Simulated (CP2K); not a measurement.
# SiF3 (SMILES F[Si](F)F): PM6

What is the vertical electron affinity of SiF3 at PM6? 

The results are computed with CP2K 2026.2.

## (1) The system as given

SiF3: 4 atoms, total charge 0, spin state doublet. As SMILES, `F[Si](F)F`. The coordinates come from a PBE0-D4/def2-TZVP relaxation.

Bond lengths: F1–Si2 1.581 Å, Si2–F3 1.581 Å, Si2–F4 1.581 Å. Angles: F1–Si2–F3 107.9°, F1–Si2–F4 107.9°, F3–Si2–F4 107.9°.

## (2) The energy at PM6

mol.inp

```
&FORCE_EVAL
   METHOD QUICKSTEP
   &DFT
      MULTIPLICITY 2
      LSD T
      ! Quickstep
      &QS
         METHOD PM6
         EPS_DEFAULT 1.0E-10
         &SE
            &COULOMB
               CUTOFF [angstrom] 50
               RC_RANGE [angstrom] 0
            &END COULOMB
            &EXCHANGE
               CUTOFF [angstrom] 50
               RC_RANGE [angstrom] 0
            &END EXCHANGE
         &END SE
      &END QS
      &POISSON
         PERIODIC NONE
         POISSON_SOLVER ANALYTIC
      &END POISSON
      ! SCF settings
      &SCF
         SCF_GUESS ATOMIC
         EPS_SCF 1.0E-07
         MAX_SCF 150
         &DIAGONALIZATION
            ALGORITHM STANDARD
         &END DIAGONALIZATION
         &MIXING
            METHOD DIRECT_P_MIXING
            ALPHA 0.4
         &END MIXING
      &END SCF
      ! extra output
      &PRINT
         &MOMENTS
            PERIODIC F
            REFERENCE COM
            MAX_MOMENT 1
         &END MOMENTS
         &MO ON
            ENERGIES T
            OCCUPATION_NUMBERS T
            NDIGITS 6
            &EACH
               QS_SCF 0
            &END EACH
            ADD_LAST NUMERIC
         &END MO
         &HIRSHFELD OFF
         &END HIRSHFELD
      &END PRINT
   &END DFT
   &SUBSYS
      &CELL
         ABC 9.8 10.1 9.9
         PERIODIC NONE
      &END CELL
      &COORD
         F      5.789555     4.395970     5.896670
         Si     4.721955     5.116070     4.979250
         F      4.010445     4.010760     4.100630
         F      5.496865     6.089240     4.003330
      &END COORD
   &END SUBSYS
&END FORCE_EVAL

&GLOBAL
   PROJECT mol
   RUN_TYPE ENERGY
   PRINT_LEVEL MEDIUM
&END GLOBAL
```

Run with:

```sh
$ OMP_NUM_THREADS=1 cp2k.psmp mol.inp > mol.out
```

What it wrote:

```text
CP2K| version string:                                       CP2K version 2026.2
[...]
 GLOBAL| Method name                                                        CP2K
[...]
 GLOBAL| Run type                                                         ENERGY
[...]
                             - Atoms:                                          4
[...]
                             - Spherical basis functions:                     21
[...]
 Number of electrons:                                                         13
[...]
     1 P_Mix/Diag. 0.40E+00    0.0     0.49212498       -51.6287381590 -5.16E+01
[...]
    23 DIIS/Diag.  0.20E-07    0.0     0.00000002       -54.7658597892 -3.55E-14
  *** SCF run converged in    23 steps ***
  Core-core repulsion energy [eV]:                           1255.76743046405932
  Core Hamiltonian energy [eV]:                             -2520.08740515513864
  Two-electron integral energy [eV]:                         -451.86971653324059
  Electronic energy [eV]:                                   -2746.02226342175891
  Total energy [eV]:                                        -1490.25483295769959
  Atomic reference energy [eV]:                              1480.05869797865284
  Heat of formation [kcal/mol]:                              -235.12847701399380
[...]
 SE_DIPOLE| Moment [Debye]          1.15751678      -0.87187289      -0.95883621
 SE_DIPOLE| Derivative [a.u.]       0.00000000       0.00000000       0.00000000
 ENERGY| Total FORCE_EVAL ( QS ) energy [hartree]            -54.765859789179316
[...]
```

It took 0.28 s on 1 thread of Arm Neoverse V1, shared host.

## (3) The singlet anion at the same level

Edit mol.inp of step 2 so:

```diff
@@ -1 +1,7 @@
+&GLOBAL
+   PROJECT mol
+   RUN_TYPE ENERGY
+   PRINT_LEVEL MEDIUM
+&END GLOBAL
+
 &FORCE_EVAL
@@ -3,5 +9,4 @@
    &DFT
-      MULTIPLICITY 2
-      LSD T
-      ! Quickstep
+      CHARGE -1
+      MULTIPLICITY 1
       &QS
@@ -24,3 +29,2 @@
       &END POISSON
-      ! SCF settings
       &SCF
@@ -37,3 +41,2 @@
       &END SCF
-      ! extra output
       &PRINT
@@ -59,3 +62,3 @@
       &CELL
-         ABC 9.8 10.1 9.9
+         ABC [angstrom] 9.8 10.1 9.9
          PERIODIC NONE
@@ -70,7 +73 @@
 &END FORCE_EVAL
-
-&GLOBAL
-   PROJECT mol
-   RUN_TYPE ENERGY
-   PRINT_LEVEL MEDIUM
-&END GLOBAL
```

Run with:

```sh
$ OMP_NUM_THREADS=1 cp2k.psmp mol.inp > mol.out
```

What it wrote:

```text
CP2K| version string:                                       CP2K version 2026.2
[...]
 GLOBAL| Method name                                                        CP2K
[...]
 GLOBAL| Run type                                                         ENERGY
[...]
                             - Atoms:                                          4
[...]
                             - Spherical basis functions:                     21
[...]
 Number of electrons:                                                         26
[...]
     1 P_Mix/Diag. 0.40E+00    0.0     0.90429064       -52.0126022944 -5.20E+01
[...]
    19 DIIS/Diag.  0.29E-07    0.0     0.00000004       -54.8456775375 -2.84E-14
  *** SCF run converged in    19 steps ***
  Core-core repulsion energy [eV]:                           1255.76743046405932
  Core Hamiltonian energy [eV]:                             -2559.49649991773549
  Two-electron integral energy [eV]:                         -377.39542978536423
  Electronic energy [eV]:                                   -2748.19421481041718
  Total energy [eV]:                                        -1492.42678434635832
  Atomic reference energy [eV]:                              1480.05869797865284
  Heat of formation [kcal/mol]:                              -285.21486986905171
[...]
 SE_DIPOLE| Moment [Debye]         -0.83234189       0.62797985       0.69021604
 SE_DIPOLE| Derivative [a.u.]       0.00000000       0.00000000       0.00000000
 ENERGY| Total FORCE_EVAL ( QS ) energy [hartree]            -54.845677537519791
[...]
```

Run time: 0.26 s. Hardware: 1 thread of Arm Neoverse V1, shared host.

## (4) Outcome

At PM6:

| quantity | value |
| --- | --- |
| doublet SiF3: total energy | -54.76586 Eh |
| doublet SiF3: dipole moment | 1.74 D |
| doublet SiF3: HOMO energy (highest over α and β) | -8.14 eV |
| doublet SiF3: heat of formation | -235.1 kcal/mol |
| singlet anion: total energy | -54.84568 Eh |
| singlet anion: HOMO energy | -2.26 eV |
| singlet anion: heat of formation | -285.2 kcal/mol |
| vertical electron affinity (to the singlet anion) | 2.172 eV |

**Reading.** At fixed nuclei the extra electron is bound by 2.17 eV (210 kJ/mol). A minimal valence basis can't be trusted even for the sign of an electron affinity.
